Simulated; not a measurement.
# KBi4P3 (element-swapped structure): how the settings move a single-point run

How sensitive is a single-point run of KBi4P3 (element-swapped structure) to its settings? A reference run comes first, then three runs with altered input.

Method: reference: DFT PBE, plane waves, PAW, scalar-relativistic, no spin polarisation.

### Step 1. The structure to begin with

The structure is trigonal, space group R-3m (No. 166). The conventional cell has a = 4.572 Å, b = 4.572 Å, c = 38.638 Å, α = 90.00°, β = 90.00°, γ = 120.00°. K (site symmetry -3m) has 6 P at 3.71 Å and 6 Bi at 4.07 Å as nearest neighbours. Bi (site symmetry 3m) is surrounded by 4 P at 2.67 to 2.88 Å. Around Bi (site symmetry 3m) lie 3 P at 2.69 Å. Around P (site symmetry 3m) lie 4 Bi at 2.67 to 2.69 Å and 3 K at 3.71 Å. P (site symmetry -3m) is surrounded by 6 Bi at 2.88 Å.

Structure file:

```
K Bi P
1.0
     4.57244    0.00000    0.00000
    -2.28622    3.95985    0.00000
     0.00000   -2.63990   12.87918
K Bi P
1 4 3
Direct
  0.50000 0.00000 0.50000
  0.30324 0.60648 0.90972
  0.69676 0.39352 0.09028
  0.08656 0.17312 0.25968
  0.91344 0.82688 0.74032
  0.23407 0.46814 0.70221
  0.76593 0.53186 0.29779
  0.00000 0.00000 0.00000
```

### Step 2. Reference

Input file input.yaml:

```yaml
crystal:
  lattice:
    - [4.572439, 0.0, 0.0]
    - [-2.28622, 3.95985, 0.0]
    - [0.0, -2.639896, 12.879181]
  atoms:
    - { symbol: K, position: [0.5, 0.0, 0.5] }
    - { symbol: Bi, position: [0.30324, 0.60648, 0.90972] }
    - { symbol: Bi, position: [0.69676, 0.39352, 0.09028] }
    - { symbol: Bi, position: [0.08656, 0.17312, 0.25968] }
    - { symbol: Bi, position: [0.91344, 0.82688, 0.74032] }
    - { symbol: P, position: [0.23407, 0.46814, 0.70221] }
    - { symbol: P, position: [0.76593, 0.53186, 0.29779] }
    - { symbol: P, position: [0.0, 0.0, 0.0] }
  symmetry: { tolerance: 0.0003 }
kpoints:
  mp_grid: { grid: [5, 5, 5], shift: [0, 0, 0] }
magnetization:
  spin_polarized: false
scf:
  occupations: { method: fermi_dirac }
hamiltonian:
  pseudopotentials: { kind: paw }
  xc: pbe
basis:
  ecutwfc: 420
output:
  forces: true
  stress: true
  eigenvalues: true
  write_density: true
  write_potential: true
  elf: true
  volumetric_format: npy
```

Command:

```
$ dft run input.yaml --threads 1 --pin off --max-ram 2560MiB --backend cpu --events-out ev --progress --plain --runs-dir out
```

### Step 3. Changing settings: starting moments, spin_polarized true

Input file input.yaml:

```yaml
crystal:
  lattice:
    - [4.572439, 0.0, 0.0]
    - [-2.28622, 3.95985, 0.0]
    - [0.0, -2.639896, 12.879181]
  atoms:
    - { symbol: K, position: [0.5, 0.0, 0.5], spin: 0.2 }
    - { symbol: Bi, position: [0.30324, 0.60648, 0.90972], spin: 0.2 }
    - { symbol: Bi, position: [0.69676, 0.39352, 0.09028], spin: 0.2 }
    - { symbol: Bi, position: [0.08656, 0.17312, 0.25968], spin: 0.2 }
    - { symbol: Bi, position: [0.91344, 0.82688, 0.74032], spin: 0.2 }
    - { symbol: P, position: [0.23407, 0.46814, 0.70221], spin: 0.2 }
    - { symbol: P, position: [0.76593, 0.53186, 0.29779], spin: 0.2 }
    - { symbol: P, position: [0.0, 0.0, 0.0], spin: 0.2 }
  symmetry: { tolerance: 0.0003 }
kpoints:
  mp_grid: { grid: [5, 5, 5], shift: [0, 0, 0] }
magnetization:
  spin_polarized: true
scf:
  occupations: { method: fermi_dirac }
hamiltonian:
  pseudopotentials: { kind: paw }
  xc: pbe
basis:
  ecutwfc: 420
output:
  forces: true
  stress: true
  eigenvalues: true
```

### Step 4. Variant: preconditioner kerker

input.yaml, as its differences from that of step 2:

```diff
@@ -21,2 +21,3 @@
   occupations: { method: fermi_dirac }
+  mixing: { preconditioner: kerker }
 hamiltonian:
@@ -30,5 +31 @@
   eigenvalues: true
-  write_density: true
-  write_potential: true
-  elf: true
-  volumetric_format: npy
```

### Step 5. Again, with lower_state_search standard, dispersion d3bjatm

input.yaml, as its differences from that of step 2:

```diff
@@ -21,2 +21,3 @@
   occupations: { method: fermi_dirac }
+  lower_state_search: standard
 hamiltonian:
@@ -24,2 +25,3 @@
   xc: pbe
+  dispersion: d3bjatm
 basis:
@@ -30,5 +32 @@
   eigenvalues: true
-  write_density: true
-  write_potential: true
-  elf: true
-  volumetric_format: npy
```

**Question.** What will these runs give? Wanted: for each run, ending; energy change; pressure; gap; force.

**Answer**, as computed:

```
                                               run     ending                               energy change  pressure (GPa)  gap (eV)  force (eV/Å)  cycles   time
                                         reference  converged                                           0             7.9      0.00          1.30       7  9.2 s
          1: starting moments, spin_polarized true  converged                                0.0 meV/atom             7.9      0.00          1.30      15   20 s
                          2: preconditioner kerker  converged                                0.0 meV/atom             7.9      0.00          1.30      10  7.6 s
3: lower_state_search standard, dispersion d3bjatm  converged  -367.4 meV/atom (with the dispersion term)             6.0      0.00          1.26       7  6.7 s
```

Times don't compare one to one where runs were asked for different outputs or read a saved state (see the inputs); cycles may leave out searches for a lower state.

Residual by cycle in the longest SCF loop of each run; runs are numbered as in the table. The quantity is the density residual dr2, in eV.

```
cycle  reference    run 1   run 2   run 3
    1      0.173       89   0.173   0.173
    2     0.0134     57.4  0.0751  0.0134
    4     9.8e-4     1.82  8.2e-4  9.8e-4
    5     4.2e-5   0.0989  6.6e-5  4.2e-5
    6     1.0e-6   0.0565  8.0e-6  1.0e-6
    7     6.9e-8  0.00688  2.3e-6  6.9e-8
    9          -   6.0e-4  1.7e-7       -
   10          -   9.6e-5  3.8e-8       -
   11          -   1.2e-5       -       -
   12          -   1.3e-6       -       -
   14          -   2.0e-7       -       -
   15          -   3.4e-8       -       -
```

**Reading.** Of the converged runs whose energies compare with the reference's, none moves it noticeably. The pressure spans 6.0 to 7.9 GPa over the reference and the converged variants. Of the variants the dearest is «starting moments, spin_polarized true» (20 s), the cheapest «lower_state_search standard, dispersion d3bjatm» (6.7 s), on a shared host.

Caveats on the reference run: its mesh is coarse for a cell with so small a gap or none; the structure is made up and not relaxed.

Timing: 4 timed runs behind this (inputs of 8 atoms) needed 6.7 to 20 s of wall time each, on one thread of Intel Xeon 6975P-C (Granite Rapids). The machines were shared, and the program was a development build.
